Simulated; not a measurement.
# Cs3La: what a guessed cell relaxes into, part 4 of 4

Where does this trial cell of Cs3La go when cell and atoms are let free?

DFT PBE, scalar-relativistic, plane waves, PAW.

## Step 5: Relaxation repeated from the relaxed cell

File input.yaml:

```yaml
crystal:
  lattice:
    - [12.4873085732, 0.0, 0.0]
    - [-6.2436542866, 10.8143264493, 0.0]
    - [0.0, 0.0, 6.1793394705]
  atoms:
    - { symbol: Cs, position: [0.3398882498, 0.0, 0.25] }
    - { symbol: Cs, position: [0.3398882498, 0.3398882498, 0.75] }
    - { symbol: Cs, position: [0.0, 0.3398882498, 0.25] }
    - { symbol: Cs, position: [0.6601117502, 0.0, 0.75] }
    - { symbol: Cs, position: [0.6601117502, 0.6601117502, 0.25] }
    - { symbol: Cs, position: [0.0, 0.6601117502, 0.75] }
    - { symbol: La, position: [0.0, 0.0, 0.0] }
    - { symbol: La, position: [0.0, 0.0, 0.5] }
basis:
  ecutwfc: 420
kpoints:
  mp_grid: { grid: [6, 6, 6] }
hamiltonian:
  xc: pbe
scf:
  occupations: { method: gaussian, width: 0.1 }
output:
  forces: true
  stress: true
  eigenvalues: true
  write_density: true
  write_potential: true
  elf: true
  volumetric_format: npy
relax:
  adjacent_minimum: "off"
  f_tol: 0.01
  max_steps: 80
  cell: { stress_tol: 0.05 }
```

Launch:

```console
> dft run input.yaml --threads 1 --pin off --max-ram 2560MiB --backend cpu --events-out ev --progress --plain --runs-dir out
```

The program printed:

```text
Warning: RAYON_NUM_THREADS=1 ignored (pool sized by the plan → 1); use --threads N
Engine: dft, aarch64-unknown-linux-gnu
Pseudopotentials: kind: paw
Pseudopotential: Cs, paw, valence charge 9, recommended cutoff 420 eV (normal), Cs.paw
Pseudopotential: La, paw, valence charge 11, recommended cutoff 420 eV (normal), La.paw
Functional definition: PBE
  parameter kappa = 0.804
  parameter beta = 0.06672455060314922
  exchange = pbe_x(kappa = kappa, mu = beta*pi^2/3)
  correlation = pbe_c(beta = beta)
Crystal: 8 atoms, lattice volume = 834.469 Å³
Basis set: ecut = 420 eV, 16281 PW (Γ), exchange–correlation on 180×180×90 points (8 copies of the dense FFT grid, shifted against one another)
Bands: 46, of which v1, the nominal top of the filled ones, is band 38 counted from 1 (37 counted from 0)
Symmetry: 24 space group operations
Space group: P63/mcm (ITA 193), of the structure as read, at distance tolerance 9.4e-5 Å
k-points: 28 of 216
Non-local potential: Cs, projectors of the file, l = 0: 3, l = 1: 2, l = 2: 2, l = 3: 2
Non-local potential: La, projectors of the file, l = 0: 3, l = 1: 2, l = 2: 2, l = 3: 3
PAW form: soft (Blöchl's): semilocal exchange-correlation on the pseudo side does not see the compensation charge
PAW one-centre angular grid: Cs, 194 points (default); XC on 64 Gauss nodes
PAW one-centre angular grid: La, 590 points (default); XC on 64 Gauss nodes
Initial density: superposition of atomic densities (neutral atoms: chi_scale 0, normalization atom), corrected by the library's trained network
Initial wavefunctions: pseudopotential atomic-orbital guess
Functional: x = pbe(κ = 0.804, μ = 0.2195149727645171), c = pbe(β = 0.06672455060314922)
SCF iter   1: F=—  HF=-46521.975781 eV  |F-HF|=—  |Δ(HF+E_count)|=         —  Δρ=4.63e-3  dr2=3.80e0  ethr=1.77e-3  ⟨swp⟩=19.0  Hψ=8614  notcnv=0
preconditioner: auto → LDOS  [metal: Δε(μ)=0.012 eV  Ē_g=1.048 eV  σ=0.100 eV  W_gap=0.07  n_scr=74 (ndim 8)  ℏωp=4.5 eV  f_vac=0.119  D(μ)=17.84/eV (n_scr^D=98)  β→1.0]
SCF iter   2: F=—  HF=-46521.690536 eV  |F-HF|=—  |Δ(HF+E_count)|=   2.85e-1  Δρ=3.07e-3  dr2=4.00e-1  ethr=1.77e-3  ⟨swp⟩=6.6  Hψ=3332  notcnv=0  defer=12
SCF iter   3: F=—  HF=-46521.674552 eV  |F-HF|=—  |Δ(HF+E_count)|=   1.60e-2  Δρ=2.39e-3  dr2=8.54e-2  ethr=5.26e-4  ⟨swp⟩=6.5  Hψ=3538  notcnv=0  defer=11
SCF iter   4: F=—  HF=-46521.652818 eV  |F-HF|=—  |Δ(HF+E_count)|=   2.17e-2  Δρ=2.88e-4  dr2=3.30e-3  ethr=1.12e-4  ⟨swp⟩=5.0  Hψ=3291  notcnv=0  defer=15
SCF iter   5: F=—  HF=-46521.653170 eV  |F-HF|=—  |Δ(HF+E_count)|=   3.52e-4  Δρ=9.75e-5  dr2=3.16e-4  ethr=4.34e-6  ⟨swp⟩=2.6  Hψ=2423  notcnv=0  defer=11
SCF iter   6: F=—  HF=-46521.653281 eV  |F-HF|=—  |Δ(HF+E_count)|=   1.11e-4  Δρ=5.18e-5  dr2=5.23e-5  ethr=4.16e-7  ⟨swp⟩=2.4  Hψ=2203  notcnv=0  defer=11
SCF iter   7: F=—  HF=-46521.653042 eV  |F-HF|=—  |Δ(HF+E_count)|=   2.39e-4  Δρ=1.64e-5  dr2=6.74e-6  ethr=6.88e-8  ⟨swp⟩=2.1  Hψ=2395  notcnv=0  defer=11
SCF iter   8: F=—  HF=-46521.653042 eV  |F-HF|=—  |Δ(HF+E_count)|=   4.49e-7  Δρ=6.13e-6  dr2=9.75e-7  ethr=8.87e-9  ⟨swp⟩=2.6  Hψ=2291  notcnv=0  defer=11
SCF iter   9: F=-46521.653042 eV  HF=-46521.653042 eV  |F-HF|=8.94e-9  |Δ(HF+E_count)|=   2.80e-8  Δρ=1.34e-6  dr2=4.19e-8  ethr=1.32e-10  ⟨swp⟩=30.4  Hψ=15147  notcnv=0
SCF 1 converged in 9 iterations: F = -46521.653042 eV  dr2 = 4.19e-8
relax step   1: F+E_penalty+E_count = -46521.65304224 eV  Δ(F+E_penalty+E_count) = +0.000e0 eV  max|allowed force component| = 5.366e-4 eV/Å  Δτ_max = 0.0000 Å  P = +0.007 GPa  Ω = 834.469 Å³  (9 SCF iters, dr2 threshold 1.00e-7 eV, accepted)
Initial density: handed on by an earlier stage of this run
Initial wavefunctions: pseudopotential atomic-orbital guess (no wavefunctions were taken with the density)
iter 1 solved again at ethr=1.60e-5 eV; its pass at ethr=3.10e-3 eV (dr2=1.21e-2 eV) is discarded
SCF iter   1: F=—  HF=-46521.653259 eV  |F-HF|=—  |Δ(HF+E_count)|=         —  Δρ=5.08e-6  dr2=1.69e-6  ethr=1.60e-5  ⟨swp⟩=5.1  Hψ=11012  notcnv=0
eigensolver tolerance schedule: the retry pair's looser diagonalisation over-reported the residual by 7173.12 of it (diagonalisation noise at an unbounded share of the residual, at the tolerance the schedule requests for it); recorded, not acted on — ethr = c·dr2/N_el stays at c = 1.0e-1
preconditioner: auto → LDOS  [metal: Δε(μ)=0.001 eV  Ē_g=1.098 eV  σ=0.100 eV  W_gap=0.01  n_scr=74 (ndim 8)  ℏωp=4.5 eV  f_vac=0.069  D(μ)=19.47/eV (n_scr^D=118)  β→1.0]
SCF iter   2: F=—  HF=-46521.653042 eV  |F-HF|=—  |Δ(HF+E_count)|=   2.17e-4  Δρ=5.46e-6  dr2=1.73e-6  ethr=2.23e-9  ⟨swp⟩=5.5  Hψ=3883  notcnv=0
SCF iter   3: F=—  HF=-46521.653042 eV  |F-HF|=—  |Δ(HF+E_count)|=   7.64e-8  Δρ=2.32e-6  dr2=3.31e-7  ethr=2.23e-9  ⟨swp⟩=1.3  Hψ=1312  notcnv=0
SCF iter   4: F=—  HF=-46521.653042 eV  |F-HF|=—  |Δ(HF+E_count)|=   3.16e-9  Δρ=1.81e-6  dr2=2.34e-7  ethr=4.35e-10  ⟨swp⟩=1.1  Hψ=1291  notcnv=0
SCF iter   5: F=—  HF=-46521.653042 eV  |F-HF|=—  |Δ(HF+E_count)|=   9.67e-9  Δρ=4.45e-7  dr2=6.40e-9  ethr=3.08e-10  ⟨swp⟩=1.9  Hψ=1371  notcnv=0
SCF iter   6: F=—  HF=-46521.653042 eV  |F-HF|=—  |Δ(HF+E_count)|=   2.07e-9  Δρ=3.30e-7  dr2=6.16e-9  ethr=8.43e-12  ⟨swp⟩=3.2  Hψ=2657  notcnv=0
SCF iter   7: F=—  HF=-46521.653042 eV  |F-HF|=—  |Δ(HF+E_count)|=  1.82e-10  Δρ=2.05e-7  dr2=2.64e-9  ethr=8.10e-12  ⟨swp⟩=1.1  Hψ=1290  notcnv=0
SCF iter   8: F=—  HF=-46521.653042 eV  |F-HF|=—  |Δ(HF+E_count)|=  8.73e-11  Δρ=8.85e-8  dr2=5.22e-10  ethr=3.48e-12  ⟨swp⟩=1.3  Hψ=1298  notcnv=0
SCF iter   9: F=-46521.653042 eV  HF=-46521.653042 eV  |F-HF|=7.28e-12  |Δ(HF+E_count)|=  3.64e-11  Δρ=2.47e-8  dr2=2.56e-11  ethr=1.00e-12  ⟨swp⟩=18.6  Hψ=9251  notcnv=0
the search or the solves at the SCF's close seem to have found levels that the self-consistency loop had missed (the run counts 1). By its estimate they hold under 1e-12 electrons; where the run keeps them, the occupations were computed again with them
SCF 2 converged in 9 iterations: F = -46521.653042 eV  dr2 = 2.56e-11
relax step   2: F+E_penalty+E_count = -46521.65304225 eV  Δ(F+E_penalty+E_count) = -7.647e-9 eV  max|allowed force component| = 5.423e-4 eV/Å  Δτ_max = 0.0000 Å  P = +0.007 GPa  Ω = 834.469 Å³  stress off target by 9.47e-3 GPa  SCF on the basis re-selected at this cell (its energy is not comparable with the rows above)  (9 SCF iters)
basis re-selected at this cell: Δ(F+E_penalty+E_count) = -7.647e-9 eV, ΔP = -0.000 GPa vs the last step (what re-selecting the basis moved, of the pressure what is left beyond the Pulay correction that the steps carried, after the strain that the cell walked since its last selection, with what the two solves' SCF thresholds leave and, on support functions, any second-order correction that the steps lacked; it is no measure of the basis error at this ecutwfc). This SCF's stress stands 9.47e-3 GPa from its target on what of the cell is left free (relax.cell.stress_tol is 5.00e-2 GPa) and its largest allowed force component is 5.42e-4 eV/Å (relax.f_tol is 1.00e-2 eV/Å): within both
SCF converged after 9 iterations
Free energy (F): -46521.653042 eV
Harris-Foulkes:  -46521.653042 eV  (|F-HF|=7.28e-12)
Internal energy: -46521.555680 eV  (E = F + TS)
E sigma→0 (E₀):  -46521.604361 eV
Entropy (-TS):   -0.097362 eV (-12.170 meV/atom)
Fermi energy:    2.549735 eV
--- Per-component energies (eV) ---
  E_band       = -808.027446
  E_kinetic    = 1232.982160
  E_local      = -4845.611104  (includes V_loc(G=0)·N_el)
  E_nonlocal   = 370.274156
  E_hartree    = 1862.698040
  E_xc         = -1315.025513
  E_vxc        = -1041.241312  (∫ρ·V_xc dr)
  E_paw        = -41231.932972  (= ΣΔE_a)
  E_vpaw       = -249.827140  (= ΣTr[D̂ρ^β])
  E_aug_tail   = -0.000008  (compensation charges beyond the density's cutoff)
  E_ewald      = -2594.940438
  E_smearing   = -0.097362  (= −TS)
  E_closure    = 0.000000  (closes the sum)
  Σ components = -46521.653042   (vs F -46521.653042, Δ=0.00e0)
--- Forces (eV/Å), atoms counted from 1 ---
  atom   1  Cs     0.00054225    -0.00000000     0.00000000
  atom   2  Cs     0.00027113     0.00046960     0.00000000
  atom   3  Cs    -0.00027113     0.00046960     0.00000000
  atom   4  Cs    -0.00054225     0.00000000     0.00000000
  atom   5  Cs    -0.00027113    -0.00046960     0.00000000
  atom   6  Cs     0.00027113    -0.00046960     0.00000000
  atom   7  La    -0.00000000     0.00000000    -0.00000000
  atom   8  La    -0.00000000     0.00000000     0.00000000
  max |Σ_I F_I| component: 6.51e-19 eV/Å
--- Stress (GPa, compression-positive) ---
        0.009471       0.000000       0.000000
       -0.000000       0.009471       0.000000
        0.000000       0.000000       0.002220
  P = ⅓ Tr σ = 0.0071 GPa (0.071 kbar)
--- Band table (eV; the first three rows and the last of 28) ---
  k-point 0: bands = ["-30.7131", "-30.2604", "-21.1391", "-21.1339", "-21.1339", "-21.1314", "-21.1314", "-21.1262", "-15.5298", "-14.4787", "-14.4787", "-14.0471", "-14.0471", "-12.5802", "-8.0290", "-8.0117", "-7.9992", "-7.9992", "-7.9918", "-7.9608", "-7.9608", "-7.9596", "-7.9596", "-7.9490", "-7.9490", "-7.9300", "-7.9300", "-7.9132", "-7.8943", "-7.8943", "-7.8878", "-7.8679", "0.7838", "1.8537", "1.8537", "1.9148", "2.1377", "2.1377", "2.4421", "2.4421", "2.4891", "2.8761", "3.2890", "3.4284", "3.4284", "3.7476"]
  k-point 1: bands = ["-30.6848", "-30.2930", "-21.1382", "-21.1337", "-21.1337", "-21.1315", "-21.1315", "-21.1270", "-15.3640", "-14.4514", "-14.4514", "-14.0779", "-14.0779", "-12.8251", "-8.0209", "-8.0020", "-7.9938", "-7.9938", "-7.9904", "-7.9867", "-7.9867", "-7.9816", "-7.9816", "-7.9342", "-7.9342", "-7.9207", "-7.9115", "-7.9115", "-7.8998", "-7.8926", "-7.8926", "-7.8768", "0.9429", "1.9885", "1.9885", "2.2253", "2.2623", "2.2623", "2.5430", "2.5430", "2.6307", "2.9479", "3.0774", "3.4592", "3.4592", "3.6985"]
  k-point 2: bands = ["-30.6061", "-30.3801", "-21.1357", "-21.1331", "-21.1331", "-21.1318", "-21.1318", "-21.1292", "-14.8947", "-14.3759", "-14.3759", "-14.1604", "-14.1604", "-13.4459", "-8.0129", "-8.0129", "-8.0105", "-8.0105", "-7.9992", "-7.9830", "-7.9771", "-7.9760", "-7.9760", "-7.9413", "-7.9375", "-7.9375", "-7.9275", "-7.9014", "-7.8925", "-7.8925", "-7.8861", "-7.8861", "1.3564", "2.3317", "2.3317", "2.5517", "2.6001", "2.6001", "2.6426", "2.7350", "2.7350", "3.1548", "3.3229", "3.4515", "3.4515", "3.4556"]
  k-point 27: bands = ["-30.4952", "-30.4952", "-21.1324", "-21.1324", "-21.1324", "-21.1324", "-21.1323", "-21.1323", "-14.2698", "-14.2698", "-14.2698", "-14.2698", "-14.2066", "-14.2066", "-8.0136", "-8.0136", "-8.0136", "-8.0136", "-8.0104", "-8.0104", "-7.9672", "-7.9672", "-7.9502", "-7.9502", "-7.9502", "-7.9502", "-7.8999", "-7.8999", "-7.8999", "-7.8999", "-7.8874", "-7.8874", "2.0187", "2.0187", "2.5104", "2.5104", "2.5104", "2.5104", "2.9707", "2.9707", "2.9707", "2.9707", "3.2990", "3.2990", "3.2990", "3.2990"]
--- Relaxed structure (1 steps of the walk, 1 accepted, 1 SCFs on fresh bases) ---
  F+E_penalty+E_count = -46521.65304225 eV   max|allowed force component| = 5.423e-4 eV/Å   (the final SCF, on the basis selected at the relaxed cell)
  cell:  # Å, volume = 834.4693 Å³
    - [12.487308573207844, 0.0, 0.0]
    - [-6.243654286603922, 10.814326449293205, 0.0]
    - [0.0, 0.0, 6.1793394705]
  atoms:
    - { symbol: Cs, position: [0.33988824979999993, 0.0, 0.25] }
    - { symbol: Cs, position: [0.3398882498, 0.33988824980000004, 0.75] }
    - { symbol: Cs, position: [5.551115123125783e-17, 0.33988824980000004, 0.25] }
    - { symbol: Cs, position: [0.6601117501999999, 0.0, 0.75] }
    - { symbol: Cs, position: [0.6601117502, 0.6601117502000001, 0.25] }
    - { symbol: Cs, position: [1.1102230246251565e-16, 0.6601117502000001, 0.75] }
    - { symbol: La, position: [0.0, 0.0, 0.0] }
    - { symbol: La, position: [0.0, 0.0, 0.5] }
```

It took 5.3 min on 1 thread of Arm Neoverse V1, shared host; peak memory 1.4 GiB.

The steps of the relaxation:

| step | E - E(step 1) (eV/cell) | largest force component (eV/Å) | pressure (GPa) | volume (Å³) |
| --- | --- | --- | --- | --- |
| 1 | 0.0000 | 0.0005 | 0.01 | 834.47 |
| 2 | 0.0000 | 0.0005 | 0.01 | 834.47 |

Step 1 is the start. Step 2 repeats the geometry before it on a plane-wave basis chosen anew for that cell, so its energy need not be comparable with the rows above.

|  | before | after | change |
| --- | --- | --- | --- |
| a (Å) | 12.487 | 12.487 | 0.0 % |
| b (Å) | 12.487 | 12.487 | 0.0 % |
| c (Å) | 6.179 | 6.179 | 0.0 % |
| volume (Å³/atom) | 104.31 | 104.31 | 0.0 % |
| shortest distance (Å) | 3.090 | 3.090 | 0.0 % |
| space group (0.01 Å) | P6_3/mcm | P6_3/mcm | same |

The run keeps the 24 symmetry operations of the start, so it could not have lowered the symmetry.

Density in a lattice plane of the grid's cell (edges 12.49 and 6.18 Å, at 0.000 of the third edge), which holds Cs and La.

Ten even steps from ' ' (0.01 e/Å³) to '@' (1.65 e/Å³):
```
@@##::                      ..==++--        ::##
::..                        ==++::**::        ..
::..                        ==++::**::        ..
@@##::                      ..==++--        ::##
##@@==                                      ==@@
@@##::        --++==..                      ::##
::..        ::**::++==                        ..
::..        ::**::++==                        ..
@@##::        --++==..                      ::##
##@@==                                      ==@@
```
Columns run along the first of these edges and rows up along the second, over one cell in 24 and 10 even steps from the bottom left corner. Atoms in the plane (fractional): Cs at (0.34, 0.25), Cs at (0.66, 0.75), La at (0.00, 0.00), La at (0.00, 0.50).

ELF in the same plane.

Ten even steps from '0' (0.01) to '9' (0.89):
```
796123100000028999501169
433356542231059618912433
433456542231059618912433
795123100000028999501169
068000024410001442000086
796110599982000000132159
433421981695013224565433
433421981695013224565333
796110599982000000132169
068000024410001442000086
```
Columns run along the first of these edges and rows up along the second, over one cell in 24 and 10 even steps from the bottom left corner. Atoms in the plane (fractional): Cs at (0.34, 0.25), Cs at (0.66, 0.75), La at (0.00, 0.00), La at (0.00, 0.50).

Both are smooth fields of the valence electrons: close to the nuclei they are not physical.

Outside the cores ELF peaks at 0.61 between the atoms, 2.9 Å from La.

## Step 6: Variant: mp_grid.grid [8, 8, 8]

Edit input.yaml of step 5 so:

```diff
@@ -17,3 +17,3 @@
 kpoints:
-  mp_grid: { grid: [6, 6, 6] }
+  mp_grid: { grid: [8, 8, 8] }
 hamiltonian:
@@ -24,12 +24,3 @@
   forces: true
+  eigenvalues: true
   stress: true
-  eigenvalues: true
-  write_density: true
-  write_potential: true
-  elf: true
-  volumetric_format: npy
-relax:
-  adjacent_minimum: "off"
-  f_tol: 0.01
-  max_steps: 80
-  cell: { stress_tol: 0.05 }
```

Launch:

```console
> dft run input.yaml --threads 1 --pin off --max-ram 2560MiB --backend cpu --events-out ev --progress --plain --runs-dir out
```

The program printed, shortened:

```text
Warning: RAYON_NUM_THREADS=1 ignored (pool sized by the plan → 1); use --threads N
[...]
[... 4 set-up lines as earlier in the session ...]
[...]
Crystal: 8 atoms, lattice volume = 834.469 Å³
[...]
  atom   5  Cs     0.00078672     0.00136264     0.00000000
  atom   6  Cs    -0.00078672     0.00136264     0.00000000
  atom   7  La     0.00000000    -0.00000000     0.00000000
  atom   8  La    -0.00000000    -0.00000000     0.00000000
[...]
--- Stress (GPa, compression-positive) ---
       -0.000896      -0.000000       0.000000
       -0.000000      -0.000896       0.000000
        0.000000       0.000000      -0.120500
  P = ⅓ Tr σ = -0.0408 GPa (-0.408 kbar)
--- Band table (eV; the first three rows and the last of 50) ---
[...]
```

It took 5.7 min on 1 thread of Arm Neoverse V1, shared host; peak memory 1.7 GiB.

```
    run     ending  energy change  pressure (GPa)  gap (eV)  force (eV/Å)  cycles     time
 step 5  converged              0             0.0      0.00          0.00       -  5.3 min
variant  converged  -3.2 meV/atom             0.0      0.00          0.00       9  5.7 min
```

Changing the k-point mesh moves the energy by -3.2 meV/atom. The energy is not variational in the mesh, so the sign tells nothing.

## Step 7: Outcome

The summary covers parts 1 to 4. Changes of volume or cell count from the first structure of part 1.

```
                              quantity                                                                         value
symmetry at the end (tolerance 0.05 Å)                                                space group P6_3/mcm (No. 193)
                     conventional cell  a = 12.487 Å, b = 12.487 Å, c = 6.179 Å, α = 90.00°, β = 90.00°, γ = 120.00°
                                volume                                                                104.31 Å³/atom
              energy over the elements                                                                 +0.40 eV/atom
                       gap on the mesh                                                                  none (metal)
```

In words: The space group P6_3/mcm (No. 193) is kept, and the volume per atom grows by 125.3 % from the first guess. The formation energy is positive, so the separate elements lie lower. No finished test with a distortion of lower symmetry is shown, so the end may be a saddle point. Spin-orbit coupling is left out for La.
